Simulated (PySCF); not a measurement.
# C₆H₆F₄: a tour of settings

Which settings matter for C₆H₆F₄ (`C=C(/C=C/F)CC(F)(F)F`), and how do bad ones show?

Computed with PySCF 2.14.0, with density-fitted response routines of our own, on a single molecule, in the gas phase or a continuum. Atoms count from 0, in the outputs and in this text.

## (1) Starting geometry

16 atoms, charge 0, multiplicity 1; geometry from: GFN2-xTB.

Bonds of the start (Å): C0–C1 1.33, C1–C2 1.45, C2–C3 1.33, C3–F4 1.34, C1–C5 1.51, C5–C6 1.52, C6–F7 1.34, C6–F8 1.34, C6–F9 1.34, C0–H10 1.08, C0–H11 1.08, C2–H12 1.08, C3–H13 1.08, C5–H14 1.09, C5–H15 1.09.

## (2) Nuclear shieldings: PBE0/pcSseg-1

Job settings and geometry (Å):

```
{"job": {"kind": "nmr", "xc": "PBE0", "basis": "pcSseg-1"}, "charge": 0, "multiplicity": 1}
C     -0.840896    -1.162711    -1.452706
C     -0.447811    -0.592775    -0.313338
C     -1.422006    -0.071405     0.626912
C     -1.165721     0.547083     1.773557
F     -2.167111     0.969816     2.555627
C      1.026130    -0.467349    -0.003516
C      1.573377     0.866708    -0.483137
F      1.383882     1.054770    -1.795424
F      1.020578     1.916946     0.139423
F      2.898036     0.959070    -0.273083
H     -0.136265    -1.550849    -2.166965
H     -1.882130    -1.249778    -1.707885
H     -2.457680    -0.210101     0.350442
H     -0.204707     0.787344     2.201955
H      1.588538    -1.241728    -0.528213
H      1.226188    -0.546097     1.064940
```

With the program's defaults for keys left out, this is: GIAO PBE0/pcSseg-1 NMR shielding, non-relativistic, gas phase.

On the command line:

```bash
$ OMP_NUM_THREADS=1 python probes_run.py task.json out
```

This one command runs all jobs of the session in turn.

The log of the run:

```text
coarse grid: 14584 points
cycle   1  E = -630.6271993177  dE =  1.581e+00  |g| = 9.788e-01  |ddm| = 3.645e+00
cycle   2  E = -630.4493148719  dE =  1.779e-01  |g| = 1.451e+00  |ddm| = 1.377e+00
cycle   3  E = -630.7923116377  dE = -3.430e-01  |g| = 1.129e-01  |ddm| = 8.814e-01
cycle   4  E = -630.7943630196  dE = -2.051e-03  |g| = 7.146e-02  |ddm| = 1.675e-01
cycle   5  E = -630.7956228562  dE = -1.260e-03  |g| = 1.801e-02  |ddm| = 7.137e-02
cycle   6  E = -630.7956948812  dE = -7.202e-05  |g| = 3.299e-03  |ddm| = 1.520e-02
cycle   7  E = -630.7956974087  dE = -2.528e-06  |g| = 6.949e-04  |ddm| = 3.208e-03
final grid: 145896 points
cycle   8  E = -630.8820608040  dE = -6.428e-05  |g| = 8.914e-03  |ddm| = 3.355e-02
cycle   9  E = -630.8820496731  dE =  1.113e-05  |g| = 1.225e-02  |ddm| = 1.598e-02
cycle  10  E = -630.8820777259  dE = -2.805e-05  |g| = 1.542e-03  |ddm| = 9.507e-03
cycle  11  E = -630.8820781709  dE = -4.449e-07  |g| = 3.945e-04  |ddm| = 1.449e-03
cycle  12  E = -630.8820782000  dE = -2.916e-08  |g| = 1.741e-04  |ddm| = 4.118e-04
cycle  13  E = -630.8820782068  dE = -6.775e-09  |g| = 2.292e-05  |ddm| = 1.592e-04
cycle  14  E = -630.8820782069  dE = -9.800e-11  |g| = 9.205e-06  |ddm| = 2.623e-05
converged SCF energy = -630.8820782069

GIAO shielding tensors (ppm)
atom      isotropic    diamagn.    paramagn.     s11        s22        s33       span
  0 C       56.789     252.132    -195.344    -44.845     69.614    145.598    190.443
  1 C       47.289     261.038    -213.749    -68.366     46.242    163.989    232.355
  2 C       65.007     251.924    -186.917    -24.313     79.151    140.182    164.495
  3 C       23.308     254.139    -230.831    -63.495     54.352     79.067    142.562
  4 F      292.571     469.812    -177.241    195.621    275.958    406.132    210.511
  5 C      145.259     249.927    -104.668    129.162    145.436    161.179     32.018
  6 C       52.394     242.713    -190.318     49.698     51.481     56.004      6.305
  7 F      255.135     474.590    -219.455    166.106    262.673    336.626    170.521
  8 F      253.261     476.510    -223.249    173.821    253.636    332.324    158.502
  9 F      247.644     470.796    -223.151    158.521    243.168    341.244    182.723
 10 H       26.244      31.087      -4.843     22.448     24.996     31.288      8.840
 11 H       26.065      30.937      -4.873     23.346     24.965     29.883      6.537
 12 H       25.262      31.152      -5.890     23.082     24.243     28.461      5.379
 13 H       24.436      31.922      -7.486     21.325     22.469     29.512      8.187
 14 H       28.861      30.458      -1.597     25.145     28.114     33.324      8.179
 15 H       28.904      31.318      -2.414     26.175     28.374     32.164      5.989
```

It took 53 s on 1 thread of Arm Neoverse N1, shared host; peak memory 0.88 GiB.

Shifts follow as δ = σ(reference) − σ, with reference shieldings (ppm) from runs at the same level and on the same kind of geometry: ¹H TMS 31.72, ¹³C TMS 186.9, ¹⁹F CFCl3 170.9. The references are single molecules in the gas phase, so shifts against H2O, NH3, PH3, H3PO4 or CFCl3 are not on the usual liquid scales and can be off by tens of ppm. Atoms listed in one row are averaged.

| atoms | environment | σ (ppm) | δ (ppm) | δ scaled to CDCl3 |
| --- | --- | --- | --- | --- |
| C3 | alkene CH bonded to F | 23.3 | 163.6 | 157.8 |
| C1 | fully substituted alkene carbon | 47.3 | 139.6 | 134.4 |
| C6 | CF3 carbon | 52.4 | 134.5 | 129.4 |
| C0 | terminal =CH2 carbon | 56.8 | 130.1 | 125.1 |
| C2 | alkene CH | 65.0 | 121.9 | 117.1 |
| C5 | allylic sp3 CH2 | 145.3 | 41.7 | 38.8 |
| H13 | hydrogen on an alkene CH bonded to F | 24.44 | 7.28 | 6.97 |
| H12 | hydrogen on an alkene CH | 25.26 | 6.45 | 6.19 |
| H11 | hydrogen on a terminal =CH2 carbon | 26.06 | 5.65 | 5.43 |
| H10 | hydrogen on a terminal =CH2 carbon | 26.24 | 5.47 | 5.27 |
| H14, H15 | hydrogen on an allylic sp3 CH2 | 28.88 | 2.83 | 2.78 |
| F7, F8, F9 | fluorine of a CF3 group | 252.0 | -81.1 | – |
| F4 | vinylic fluorine | 292.6 | -121.6 | – |

The scaled column applies a straight-line fit of computed shieldings to shifts measured in CDCl3; 19F shifts take a fit of their own (root-mean-square error 0.16 ppm for H, 1.9 ppm for C).

The run also stored atomic charges by several schemes (e):

| atoms | Mulliken | IAO | Hirshfeld | ESP fit |
| --- | --- | --- | --- | --- |
| C0 | -0.02 | -0.31 | -0.10 | -0.52 |
| C1 | -0.39 | 0.01 | 0.00 | 0.26 |
| C2 | -0.12 | -0.21 | -0.08 | -0.39 |
| C3 | 0.28 | 0.15 | 0.05 | 0.12 |
| F4 | -0.27 | -0.26 | -0.08 | -0.16 |
| C5 | -0.22 | -0.31 | -0.09 | -0.48 |
| C6 | 0.79 | 0.81 | 0.26 | 0.65 |
| F7, F8, F9 | -0.27 | -0.29 | -0.09 | -0.21 |

Mayer bond orders: C0–C1 1.90, C1–C2 1.07, C2–C3 1.81, C3–F4 0.93, C1–C5 1.02, C5–C6 1.01, C6–F7 1.01, C6–F8 1.00, C6–F9 0.99.

## (3) TDDFT and polarisability: PBE0/def2-SVPD

Settings changed since step 2:

```diff
@@ -1,2 +1,2 @@
-{"job": {"kind": "nmr", "xc": "PBE0", "basis": "pcSseg-1"}, "charge": 0, "multiplicity": 1}
+{"job": {"kind": "uv", "xc": "PBE0", "basis": "def2-SVPD", "nstates": 6, "ntriplets": 2}, "charge": 0, "multiplicity": 1}
 C     -0.840896    -1.162711    -1.452706
```

Method: TDDFT PBE0/def2-SVPD, vertical, gas phase, core orbitals frozen in the response.

The log of the run:

```text
coarse grid: 14584 points
cycle   1  E = -630.2582385699  dE =  1.506e+00  |g| = 9.194e-01  |ddm| = 7.125e+00
cycle   2  E = -630.0926732282  dE =  1.656e-01  |g| = 1.354e+00  |ddm| = 2.748e+00
cycle   3  E = -630.4125144921  dE = -3.198e-01  |g| = 1.123e-01  |ddm| = 1.725e+00
cycle   4  E = -630.4147713834  dE = -2.257e-03  |g| = 6.650e-02  |ddm| = 3.340e-01
cycle   5  E = -630.4158829286  dE = -1.112e-03  |g| = 1.703e-02  |ddm| = 1.307e-01
cycle   6  E = -630.4159489269  dE = -6.600e-05  |g| = 3.321e-03  |ddm| = 3.359e-02
cycle   7  E = -630.4159515938  dE = -2.667e-06  |g| = 6.738e-04  |ddm| = 6.931e-03
final grid: 145896 points
cycle   8  E = -630.5035370869  dE = -5.948e-05  |g| = 9.245e-03  |ddm| = 2.150e-01
cycle   9  E = -630.5035232369  dE =  1.385e-05  |g| = 1.288e-02  |ddm| = 4.023e-02
cycle  10  E = -630.5035550856  dE = -3.185e-05  |g| = 1.528e-03  |ddm| = 1.980e-02
cycle  11  E = -630.5035555658  dE = -4.802e-07  |g| = 3.649e-04  |ddm| = 3.009e-03
cycle  12  E = -630.5035555912  dE = -2.532e-08  |g| = 1.563e-04  |ddm| = 8.558e-04
cycle  13  E = -630.5035555969  dE = -5.779e-09  |g| = 2.345e-05  |ddm| = 3.657e-04
cycle  14  E = -630.5035555971  dE = -1.132e-10  |g| = 8.964e-06  |ddm| = 7.200e-05
converged SCF energy = -630.5035555971

Static polarisability (au): isotropic 77.899, principal 55.782 74.942 102.972

Singlet excitations
state   eV       nm        f      main configurations
  1   5.6878    218.0   0.51039   H->L 0.95
  2   6.6768    185.7   0.02277   H->L+1 0.94
  3   6.8926    179.9   0.01665   H->L+2 0.76, H-1->L 0.15
  4   6.9152    179.3   0.01213   H->L+3 0.69, H->L+2 0.14, H-1->L 0.13
  5   7.3730    168.2   0.01502   H->L+4 0.72, H-1->L 0.13
  6   7.6279    162.5   0.00552   H->L+5 0.72, H-2->L 0.09

Triplet excitations (Tamm-Dancoff, eV): 3.1197 5.0470
```

Wall time 100 s (1 thread of Arm Neoverse N1, shared host); peak memory 1 GiB.

The orbitals next to the gap, with their largest atomic shares:

| orbital | eV | atoms |
| --- | --- | --- |
| HOMO−3 | -10.88 | F4 41 %, C3 17 %, C2 12 % |
| HOMO−2 | -10.60 | C5 18 %, C1 18 %, C0 14 % |
| HOMO−1 | -9.51 | C1 24 %, C2 23 %, C0 14 % |
| HOMO | -7.07 | C0 24 %, C3 21 %, C2 19 % |
| LUMO | -1.24 | C0 27 %, C3 21 %, C1 18 % |
| LUMO+1 | 0.63 | C5 13 %, H14 11 %, C0 10 % |
| LUMO+2 | 1.04 | C3 19 %, H13 14 %, C2 10 % |

With each of the 6 states as a Gaussian band of 0.4 eV half-width at 1/e, the curve within the window shown has maxima at 218 nm (ε 21,000), 181 nm (ε 2,000) L/(mol cm). Beyond the last state computed it falls off for lack of states. The curve at chosen wavelengths:

| nm | ε (L/mol/cm) |
| --- | --- |
| 156 | 218 |
| 159 | 421 |
| 163 | 743 |
| 166 | 968 |
| 170 | 1260 |
| 173 | 1519 |
| 177 | 1871 |
| 180 | 2020 |
| 184 | 1935 |
| 187 | 1712 |
| 191 | 1520 |
| 194 | 1790 |
| 198 | 3252 |
| 201 | 5444 |
| 205 | 9746 |
| 208 | 13502 |
| 212 | 17974 |
| 215 | 20074 |
| 219 | 20496 |
| 222 | 19089 |
| 226 | 15637 |
| 229 | 12534 |
| 233 | 8562 |
| 236 | 6065 |
| 240 | 3567 |
| 243 | 2282 |

Ground-state properties from the same run:

| property | computed |
| --- | --- |
| dipole moment (D) | 2.30 |
| polarisability (Å³) | 11.54 |
| HOMO–LUMO gap (eV) | 5.84 |
| −ε(HOMO) (eV) | 7.07 |

## (4) Excited states and response: KT2/cc-pVDZ in benzene

Settings changed since step 3:

```diff
@@ -1,2 +1,2 @@
-{"job": {"kind": "uv", "xc": "PBE0", "basis": "def2-SVPD", "nstates": 6, "ntriplets": 2}, "charge": 0, "multiplicity": 1}
+{"job": {"kind": "uv", "xc": "KT2", "basis": "cc-pVDZ", "solvent": "benzene", "nstates": 3, "ntriplets": 5, "tda": false}, "charge": 0, "multiplicity": 1}
 C     -0.840896    -1.162711    -1.452706
```

Method: TDDFT KT2/cc-pVDZ, vertical, IEF-PCM benzene (non-equilibrium linear response), core orbitals frozen in the response.

The log of the run:

```text
coarse grid: 14584 points
cycle   1  E = -640.5707290324  dE =  1.510e+00  |g| = 1.210e+00  |ddm| = 7.831e+00
cycle   2  E = -640.0006979166  dE =  5.700e-01  |g| = 2.182e+00  |ddm| = 4.577e+00
cycle   3  E = -640.8138131526  dE = -8.131e-01  |g| = 2.311e-01  |ddm| = 3.057e+00
cycle   4  E = -640.8245683324  dE = -1.076e-02  |g| = 1.269e-01  |ddm| = 5.660e-01
cycle   5  E = -640.8288368473  dE = -4.269e-03  |g| = 4.883e-02  |ddm| = 2.542e-01
cycle   6  E = -640.8294799766  dE = -6.431e-04  |g| = 8.613e-03  |ddm| = 8.614e-02
cycle   7  E = -640.8294945248  dE = -1.455e-05  |g| = 4.460e-03  |ddm| = 1.954e-02
cycle   8  E = -640.8294990629  dE = -4.538e-06  |g| = 1.098e-03  |ddm| = 7.361e-03
final grid: 145896 points
cycle   9  E = -640.8742132261  dE = -8.510e-05  |g| = 3.326e-02  |ddm| = 1.292e-01
cycle  10  E = -640.8737035316  dE =  5.097e-04  |g| = 6.258e-02  |ddm| = 1.250e-01
cycle  11  E = -640.8743943048  dE = -6.908e-04  |g| = 5.963e-03  |ddm| = 8.513e-02
cycle  12  E = -640.8744030795  dE = -8.775e-06  |g| = 6.652e-04  |ddm| = 8.972e-03
cycle  13  E = -640.8744031802  dE = -1.008e-07  |g| = 2.235e-04  |ddm| = 1.380e-03
cycle  14  E = -640.8744031891  dE = -8.903e-09  |g| = 1.271e-04  |ddm| = 4.914e-04
cycle  15  E = -640.8744031939  dE = -4.723e-09  |g| = 2.520e-05  |ddm| = 2.296e-04
cycle  16  E = -640.8744031940  dE = -1.501e-10  |g| = 1.110e-05  |ddm| = 4.866e-05
converged SCF energy = -640.8744031940

Static polarisability (au): isotropic 77.712, principal 44.053 75.638 113.446

Singlet excitations
state   eV       nm        f      main configurations
  1   5.3119    233.4   0.53519   H->L 0.93
  2   6.2880    197.2   0.05417   H-1->L 0.51, H->L+1 0.45
  3   6.8419    181.2   0.02701   H->L+2 0.70, H->L+1 0.15, H-1->L 0.10

Triplet excitations (Tamm-Dancoff, eV): 3.1423 5.1787 6.0685 6.7263 6.8809
```

It took 42 s on 1 thread of Arm Neoverse N1, shared host; peak memory 0.74 GiB.

Key values: HOMO -5.61 eV, LUMO -1.66 eV; lowest singlet 5.31 eV.

## (5) Ultraviolet spectrum: PBE0/def2-SVPD

Settings changed since step 4:

```diff
@@ -1,2 +1,2 @@
-{"job": {"kind": "uv", "xc": "KT2", "basis": "cc-pVDZ", "solvent": "benzene", "nstates": 3, "ntriplets": 5, "tda": false}, "charge": 0, "multiplicity": 1}
+{"job": {"kind": "uv", "xc": "PBE0", "basis": "def2-SVPD", "nstates": 6, "ntriplets": 0, "tda": false, "scf": {"max_cycle": 73}}, "charge": 0, "multiplicity": 2}
 C     -0.840896    -1.162711    -1.452706
```

With the program's defaults for keys left out, this is: PBE0/def2-SVPD.

The log of the run:

```text
RuntimeError: Electron number 78 and spin 1 are not consistent
Note mol.spin = 2S = Nalpha - Nbeta, not 2S+1
```

Hardware: 1 thread of Arm Neoverse N1, shared host.

Why it failed: Charge and multiplicity don't fit the number of electrons: an even count needs an odd multiplicity, and the reverse. Cure: mend the charge or the multiplicity.

(Part 1 of 2 ends here.)
